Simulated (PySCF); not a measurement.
# C2H10SSi3: runs on many settings, part 2 of 2

PySCF 2.14.0. Atoms count from 0.

## 4. J couplings: WP04/IGLO-II in cyclohexane

Job settings and geometry (Å):

```
{"job": {"kind": "j", "xc": "WP04", "basis": "IGLO-II", "solvent": "cyclohexane", "grid": 4}, "charge": 0, "multiplicity": 1}
Si     2.495608    -0.014255     0.903285
S      1.976876     0.767164    -1.018147
Si    -0.170927     0.563383    -1.137856
C     -1.119496     1.255255     0.377046
Si    -1.619687    -0.508889     0.945464
C     -0.834173    -1.173959    -0.675585
H      3.937331     0.160659     0.946594
H      1.810670     0.750614     1.939965
H      2.107704    -1.418948     0.973391
H     -0.453341     1.104961    -2.460218
H     -1.964977     1.877252     0.096445
H     -0.532574     1.833671     1.085327
H     -3.061698    -0.727018     1.064373
H     -0.931833    -0.955552     2.159630
H     -1.561109    -1.552973    -1.388491
H     -0.085973    -1.952420    -0.555151
```

Method: WP04/IGLO-II indirect spin-spin coupling, non-relativistic, IEF-PCM cyclohexane.

The program printed:

```text
coarse grid: 14872 points
cycle   1  E = -1364.5679499351  dE =  2.181e-01  |g| = 8.252e-01  |ddm| = 3.242e+00
cycle   2  E = -1364.4144758424  dE =  1.535e-01  |g| = 1.073e+00  |ddm| = 1.478e+00
cycle   3  E = -1364.7256343671  dE = -3.112e-01  |g| = 1.220e-01  |ddm| = 9.354e-01
cycle   4  E = -1364.7286228126  dE = -2.988e-03  |g| = 5.618e-02  |ddm| = 1.585e-01
cycle   5  E = -1364.7293908437  dE = -7.680e-04  |g| = 1.119e-02  |ddm| = 6.675e-02
cycle   6  E = -1364.7294171190  dE = -2.628e-05  |g| = 1.343e-03  |ddm| = 1.109e-02
cycle   7  E = -1364.7294175272  dE = -4.082e-07  |g| = 4.536e-04  |ddm| = 1.714e-03
final grid: 329744 points
cycle   8  E = -1364.7867860312  dE = -6.629e-05  |g| = 7.351e-03  |ddm| = 2.605e-02
cycle   9  E = -1364.7867712519  dE =  1.478e-05  |g| = 9.985e-03  |ddm| = 1.274e-02
cycle  10  E = -1364.7867961890  dE = -2.494e-05  |g| = 1.019e-03  |ddm| = 8.718e-03
cycle  11  E = -1364.7867964640  dE = -2.751e-07  |g| = 1.085e-04  |ddm| = 9.286e-04
cycle  12  E = -1364.7867964660  dE = -1.906e-09  |g| = 5.199e-05  |ddm| = 1.473e-04
cycle  13  E = -1364.7867964667  dE = -7.735e-10  |g| = 5.482e-06  |ddm| = 6.196e-05
converged SCF energy = -1364.7867964667

Indirect spin-spin couplings (Hz)
  i      j    bonds     total        FC       PSO       DSO        SD
  0 Si   1 S    1     27.362    25.602     3.352    -0.016    -1.576
  0 Si   2 Si   2     -3.503    -3.437    -0.007     0.003    -0.062
  0 Si   3 C    3     -1.219    -1.241     0.024    -0.016     0.014
  0 Si   4 Si   4     -0.229    -0.219    -0.006     0.009    -0.014
  0 Si   5 C    3     -1.201    -1.222     0.023    -0.017     0.014
  0 Si   6 H    1   -237.744  -238.155     0.959    -0.225    -0.323
  0 Si   7 H    1   -230.405  -230.817     0.985    -0.262    -0.312
  0 Si   8 H    1   -230.028  -230.439     0.983    -0.260    -0.312
  0 Si   9 H    3     -6.355    -6.426    -0.197     0.282    -0.014
  0 Si  10 H    4     -0.376    -0.418    -0.147     0.169     0.020
  0 Si  11 H    4     -0.318    -0.338     0.126    -0.152     0.046
  0 Si  12 H    5      0.165     0.111    -0.129     0.171     0.012
  0 Si  13 H    5     -0.892    -0.912     0.123    -0.145     0.042
  0 Si  14 H    4     -0.351    -0.393    -0.146     0.168     0.020
  0 Si  15 H    4     -0.310    -0.331     0.128    -0.154     0.047
  1 S    2 Si   1     32.065    29.329     4.090    -0.023    -1.332
  1 S    3 C    2     -0.195    -0.171    -0.023    -0.001         -
  1 S    4 Si   3     -0.247    -0.219     0.018     0.008    -0.054
  1 S    5 C    2     -0.216    -0.192    -0.022    -0.002         -
  1 S    6 H    2      9.592     9.623    -0.001    -0.030         -
  1 S    7 H    2      1.185     1.193     0.040    -0.047         -
  1 S    8 H    2      1.267     1.275     0.039    -0.047         -
  1 S    9 H    2     10.725    10.865    -0.126    -0.015         -
  1 S   10 H    3      0.239     0.273     0.042    -0.076         -
  1 S   11 H    3      0.150     0.130    -0.007     0.027         -
  1 S   12 H    4      0.235     0.249     0.073    -0.087         -
  1 S   14 H    3      0.230     0.263     0.043    -0.076         -
  1 S   15 H    3      0.145     0.123    -0.005     0.027         -
  2 Si   3 C    1    -39.014   -38.912     1.236    -0.125    -1.213
  2 Si   4 Si   2    -13.574   -13.772    -0.062     0.019     0.241
  2 Si   5 C    1    -38.976   -38.878     1.238    -0.125    -1.211
  2 Si   6 H    3     -7.855    -7.929    -0.169     0.259    -0.016
  2 Si   7 H    3     -1.272    -1.335     0.067    -0.043     0.040
  2 Si   8 H    3     -1.122    -1.186     0.062    -0.037     0.039
  2 Si   9 H    1   -245.367  -245.963     1.322    -0.385    -0.340
  2 Si  10 H    2      8.334     8.506    -0.013     0.024    -0.183
  2 Si  11 H    2      9.443     9.720    -0.061     0.031    -0.248
  2 Si  12 H    3     -9.344    -9.556    -0.045     0.219     0.038
  2 Si  13 H    3     -3.293    -3.500     0.009     0.156     0.042
  2 Si  14 H    2      8.343     8.515    -0.013     0.025    -0.184
  2 Si  15 H    2      9.481     9.756    -0.058     0.030    -0.247
  3 C    4 Si   1    -39.116   -38.364     0.783    -0.105    -1.430
  3 C    5 C    2     17.594    17.892    -0.337     0.039         -
  3 C    7 H    4      0.225     0.149    -0.229     0.305         -
  3 C    9 H    2      5.776     5.849     0.166    -0.239         -
  3 C   10 H    1    128.023   125.749     1.368     0.905         -
  3 C   11 H    1    135.002   132.884     1.187     0.931         -
  3 C   12 H    2      4.294     4.343     0.161    -0.210         -
  3 C   13 H    2      4.332     4.379     0.127    -0.175         -
  3 C   14 H    3      1.918     2.046     0.088    -0.216         -
  3 C   15 H    3      5.415     5.548     0.167    -0.300         -
  4 Si   5 C    1    -39.120   -38.365     0.779    -0.105    -1.429
  4 Si   6 H    5     -0.561    -0.626    -0.124     0.176     0.014
  4 Si   7 H    5     -0.517    -0.526     0.097    -0.128     0.040
  4 Si   8 H    5     -0.432    -0.442     0.090    -0.118     0.039
  4 Si   9 H    3     -7.252    -7.454    -0.111     0.271     0.042
  4 Si  10 H    2      7.970     8.119    -0.061     0.088    -0.176
  4 Si  11 H    2      7.585     7.774    -0.061     0.087    -0.214
  4 Si  12 H    1   -221.096  -221.595     0.994    -0.249    -0.246
  4 Si  13 H    1   -218.567  -219.035     0.977    -0.275    -0.234
  4 Si  14 H    2      7.969     8.122    -0.063     0.089    -0.178
  4 Si  15 H    2      7.562     7.748    -0.060     0.086    -0.212
  5 C    8 H    4      0.228     0.154    -0.223     0.297         -
  5 C    9 H    2      5.760     5.833     0.167    -0.240         -
  5 C   10 H    3      1.868     1.996     0.087    -0.215         -
  5 C   11 H    3      5.473     5.607     0.167    -0.301         -
  5 C   12 H    2      4.297     4.346     0.162    -0.212         -
  5 C   13 H    2      4.368     4.415     0.126    -0.174         -
  5 C   14 H    1    128.194   125.925     1.365     0.905         -
  5 C   15 H    1    134.799   132.679     1.189     0.932         -
  6 H    7 H    2      8.873     9.460     1.612    -2.199         -
  6 H    8 H    2      8.895     9.479     1.604    -2.188         -
  6 H    9 H    4      2.209     2.555     0.945    -1.291         -
  6 H   10 H    5     -0.291    -0.061     0.884    -1.114         -
  6 H   11 H    5     -0.227    -0.028     0.399    -0.599         -
  6 H   14 H    5     -0.296    -0.064     0.891    -1.123         -
  6 H   15 H    5     -0.234    -0.027     0.421    -0.628         -
  7 H    8 H    2     14.413    14.919     1.351    -1.857         -
  7 H    9 H    4     -0.648    -0.322     0.864    -1.191         -
  7 H   11 H    5      0.431    -0.072    -1.930     2.433         -
  7 H   13 H    6      0.426     0.071    -1.109     1.463         -
  7 H   14 H    5     -0.158    -0.005     0.848    -1.001         -
  8 H    9 H    4     -0.644    -0.320     0.858    -1.182         -
  8 H   10 H    5     -0.162    -0.004     0.854    -1.012         -
  8 H   13 H    6      0.399     0.064    -1.049     1.384         -
  8 H   15 H    5      0.436    -0.064    -1.925     2.425         -
  9 H   10 H    3      2.143     2.146    -0.021     0.018         -
  9 H   11 H    3      0.776     1.069     1.242    -1.535         -
  9 H   12 H    4      2.926     3.158     0.726    -0.958         -
  9 H   13 H    4      0.840     1.253     1.277    -1.690         -
  9 H   14 H    3      2.129     2.133    -0.015     0.010         -
  9 H   15 H    3      0.790     1.084     1.246    -1.540         -
 10 H   11 H    2    -21.091   -21.501     2.212    -1.802         -
 10 H   12 H    3      3.593     3.593    -0.103     0.102         -
 10 H   13 H    3      3.802     4.156     1.522    -1.876         -
 10 H   14 H    4      2.514     2.652     0.538    -0.676         -
 10 H   15 H    4     -2.034    -1.757     1.576    -1.853         -
 11 H   12 H    3      1.792     2.094     1.306    -1.607         -
 11 H   13 H    3      3.393     3.365    -0.166     0.194         -
 11 H   14 H    4     -2.035    -1.758     1.577    -1.853         -
 11 H   15 H    4      4.116     4.316     1.039    -1.239         -
 12 H   13 H    2     13.908    14.485     1.447    -2.025         -
 12 H   14 H    3      3.573     3.575    -0.096     0.093         -
 12 H   15 H    3      1.819     2.122     1.311    -1.614         -
 13 H   14 H    3      3.780     4.133     1.518    -1.871         -
 13 H   15 H    3      3.410     3.381    -0.171     0.201         -
 14 H   15 H    2    -21.115   -21.525     2.211    -1.801         -
```

It took 1.7 min on 1 thread of Arm Neoverse V1, shared host; peak memory 1.1 GiB.

This run: J(Si2,H9) -245.4 Hz, J(Si0,H6) -232.7 Hz, J(Si4,H12) -221.1 Hz (means over like pairs).

## 5. Shielding tensors: PBE0/3-21G

Settings changed since step 4:

```diff
@@ -1,2 +1,2 @@
-{"job": {"kind": "j", "xc": "WP04", "basis": "IGLO-II", "solvent": "cyclohexane", "grid": 4}, "charge": 0, "multiplicity": 1}
+{"job": {"kind": "nmr", "xc": "PBE0", "basis": "3-21G", "pop": true, "scf": {"aux": "def2-qzvpp-jkfit", "conv": 1e-07}}, "charge": 0, "multiplicity": 1}
 Si     2.495608    -0.014255     0.903285
```

Level: GIAO PBE0/3-21G NMR shielding, non-relativistic, gas phase.

The program printed:

```text
final grid: 123664 points
cycle   1  E = -1341.2410480871  dE = -4.366e-01  |g| = 4.530e-01  |ddm| = 3.607e+00
cycle   2  E = -1341.2276048779  dE =  1.344e-02  |g| = 5.022e-01  |ddm| = 1.247e+00
cycle   3  E = -1341.3014165451  dE = -7.381e-02  |g| = 2.763e-02  |ddm| = 6.728e-01
cycle   4  E = -1341.3015899233  dE = -1.734e-04  |g| = 1.650e-02  |ddm| = 7.836e-02
cycle   5  E = -1341.3016804380  dE = -9.051e-05  |g| = 3.248e-03  |ddm| = 3.047e-02
cycle   6  E = -1341.3016838720  dE = -3.434e-06  |g| = 5.280e-04  |ddm| = 6.029e-03
cycle   7  E = -1341.3016839775  dE = -1.055e-07  |g| = 8.703e-05  |ddm| = 1.127e-03
cycle   8  E = -1341.3016839805  dE = -3.008e-09  |g| = 1.968e-05  |ddm| = 1.927e-04
converged SCF energy = -1341.3016839805

GIAO shielding tensors (ppm)
atom      isotropic    diamagn.    paramagn.     s11        s22        s33       span
  0 Si     500.937     873.660    -372.723    467.228    493.135    542.448     75.220
  1 S      889.299    1051.246    -161.947    778.039    920.998    968.862    190.823
  2 Si     437.302     874.187    -436.886    375.696    465.576    470.632     94.936
  3 C      206.709     256.295     -49.586    180.597    215.620    223.908     43.311
  4 Si     494.453     876.416    -381.963    474.604    482.813    525.942     51.338
  5 C      206.698     255.701     -49.004    180.739    215.526    223.828     43.089
  6 H       28.596      29.599      -1.002     23.937     25.924     35.928     11.992
  7 H       28.574      29.477      -0.903     24.221     27.679     33.822      9.601
  8 H       28.573      29.444      -0.871     24.259     27.545     33.916      9.656
  9 H       27.662      30.310      -2.648     22.933     25.738     34.315     11.382
 10 H       32.265      31.742       0.523     27.433     28.821     40.542     13.109
 11 H       32.571      31.295       1.275     27.446     30.292     39.974     12.528
 12 H       28.680      30.248      -1.569     25.232     25.837     34.970      9.738
 13 H       28.530      29.726      -1.196     25.367     26.772     33.451      8.084
 14 H       32.269      31.628       0.641     27.430     28.807     40.569     13.139
 15 H       32.570      31.157       1.413     27.430     30.322     39.957     12.527
```

Wall time 10 s (1 thread of Arm Neoverse V1, shared host); peak memory 0.6 GiB.

This run: δ C3 2.8, Si2 57.3, Si4 0.1, Si0 -6.4, H9 5.61, H13 4.74 ppm (means over like atoms).

## 6. Shielding tensors: PBE0/ANO-RCC-VDZP

Settings changed since step 5:

```diff
@@ -1,2 +1,2 @@
-{"job": {"kind": "nmr", "xc": "PBE0", "basis": "3-21G", "pop": true, "scf": {"aux": "def2-qzvpp-jkfit", "conv": 1e-07}}, "charge": 0, "multiplicity": 1}
+{"job": {"kind": "nmr", "xc": "PBE0", "basis": "ANO-RCC-VDZP", "pop": true, "scf": {"aux": "def2-qzvpp-jkfit"}}, "charge": 0, "multiplicity": 1}
 Si     2.495608    -0.014255     0.903285
```

Level: GIAO PBE0/ANO-RCC-VDZP NMR shielding, non-relativistic, gas phase.

The program printed:

```text
final grid: 123664 points
cycle   1  E = -1347.6801328112  dE =  3.535e-01  |g| = 4.958e-01  |ddm| = 5.093e+00
cycle   2  E = -1347.6493283006  dE =  3.080e-02  |g| = 5.835e-01  |ddm| = 1.242e+00
cycle   3  E = -1347.7465473826  dE = -9.722e-02  |g| = 4.725e-02  |ddm| = 7.461e-01
cycle   4  E = -1347.7470443382  dE = -4.970e-04  |g| = 2.658e-02  |ddm| = 9.796e-02
cycle   5  E = -1347.7472835634  dE = -2.392e-04  |g| = 2.660e-03  |ddm| = 3.746e-02
cycle   6  E = -1347.7472861883  dE = -2.625e-06  |g| = 7.123e-04  |ddm| = 5.063e-03
cycle   7  E = -1347.7472863741  dE = -1.858e-07  |g| = 1.012e-04  |ddm| = 1.100e-03
cycle   8  E = -1347.7472863775  dE = -3.368e-09  |g| = 2.616e-05  |ddm| = 1.618e-04
cycle   9  E = -1347.7472863777  dE = -2.137e-10  |g| = 9.722e-06  |ddm| = 4.520e-05
converged SCF energy = -1347.7472863777

GIAO shielding tensors (ppm)
atom      isotropic    diamagn.    paramagn.     s11        s22        s33       span
  0 Si     469.764     889.140    -419.376    436.485    457.594    515.212     78.727
  1 S      804.720    1069.634    -264.915    729.968    801.668    882.523    152.555
  2 Si     392.780     888.958    -496.178    336.452    413.517    428.372     91.920
  3 C      182.857     240.843     -57.986    150.469    194.880    203.222     52.753
  4 Si     443.302     890.415    -447.113    417.997    432.801    479.109     61.113
  5 C      182.934     240.892     -57.958    150.622    195.028    203.151     52.529
  6 H       26.971      28.756      -1.785     23.169     24.722     33.023      9.853
  7 H       26.786      32.251      -5.465     23.106     25.598     31.653      8.547
  8 H       26.793      32.325      -5.532     23.138     25.503     31.739      8.601
  9 H       25.981      30.420      -4.439     22.138     24.530     31.275      9.138
 10 H       30.417      30.061       0.357     26.265     27.821     37.167     10.902
 11 H       30.551      31.513      -0.962     26.433     28.806     36.415      9.981
 12 H       26.931      30.110      -3.179     24.203     24.325     32.265      8.062
 13 H       26.941      32.331      -5.389     24.199     25.568     31.057      6.859
 14 H       30.419      30.261       0.157     26.254     27.809     37.193     10.939
 15 H       30.553      31.809      -1.256     26.421     28.829     36.408      9.987
```

Run time: 40 s. Hardware: 1 thread of Arm Neoverse V1, shared host; peak memory 0.8 GiB.

Key values: δ C3 7.5, Si2 -1.1, Si4 -51.6, Si0 -78.1, H9 5.78, H6 4.91 ppm (means over like atoms).

## 7. Run by run: spin-spin couplings

Couplings (Hz), each a mean over the pairs like the one named, with basis size and wall time:

```csv
run,Si2–H9,Si0–H6,Si4–H12,Si4–H13,C3–H11,C3–H10,C3–Si4,functions,time
PBE0/cc-pVDZ,-215.9,-197.2,-192.0,-189.3,133.5,126.0,-47.5,150,51 s
WP04/IGLO-II in cyclohexane,-245.4,-232.7,-221.1,-218.6,134.9,128.1,-39.1,244,1.7 min
```

## 8. Run by run: NMR shifts

Shifts (ppm) of some atoms, chosen among heavy atoms and hydrogens apart, means over like atoms, with basis size and wall time:

```csv
run,C3,H12,H10,H11,Si2,Si4,Si0,functions,time
PBE0/pcSseg-1 in acetonitrile,6.3,4.70,1.24,1.02,10.9,-41.6,-62.6,180,28 s
PBE0/3-21G,2.8,4.59,1.00,0.70,57.3,0.1,-6.4,90,10 s
PBE0/ANO-RCC-VDZP,7.5,4.83,1.35,1.21,-1.1,-51.6,-78.1,150,40 s
```

## 9. Results

The summary covers parts 1 to 2.

| quantity | value |
| --- | --- |
| largest coupling of the table (PBE0/cc-pVDZ) | ¹J(Si,H) Si2–H9, -215.9 Hz |
| ¹³C shifts against TMS (PBE0/pcSseg-1, acetonitrile, means over atoms taken as alike) | 6.3 ppm |
| ¹H shifts against TMS (PBE0/pcSseg-1, acetonitrile, means over atoms taken as alike) | 5.65, 4.82, 4.75, 4.70, 1.24, 1.02 ppm |
| ²⁹Si shifts against TMS (PBE0/pcSseg-1, acetonitrile) | 10.9, -41.6, -62.6 ppm |
| shieldings of S (PBE0/pcSseg-1, acetonitrile) | S1 785.0 ppm |
| range of J(Si2,H9), mean over like pairs | -245.4 to -215.9 Hz |
| range of the shift of Si0 | -78.1 to -6.4 ppm |

**Reading.** Single values in the summary come from the first sound run of each kind (PBE0/cc-pVDZ; PBE0/pcSseg-1), which need not be the best level. In the run at PBE0/cc-pVDZ, the largest coupling of the table is Si2–H9, -215.9 Hz, of which the Fermi-contact term gives -216.1 Hz. Couplings across rotatable bonds belong to this one conformer; where others are populated, the observed values are averages. At PBE0/pcSseg-1: The widest tensor belongs to S1: span 157 ppm, with a paramagnetic part of -276 ppm. The coupling Si2–H9, as a mean over pairs of its kind, runs from -245.4 Hz (WP04/IGLO-II in cyclohexane) to -215.9 Hz (PBE0/cc-pVDZ). Among the atoms with a shift in every run: In ppm, Si0 moves most: its shift spreads over 71.7 ppm, from -78.1 (PBE0/ANO-RCC-VDZP) to -6.4 (PBE0/3-21G). Each shift counts from a reference computed in the same medium, and that reference moves with the solvent too, so shifts and shieldings show the solvent's effect differently. Couplings from bases without tight functions are rough.
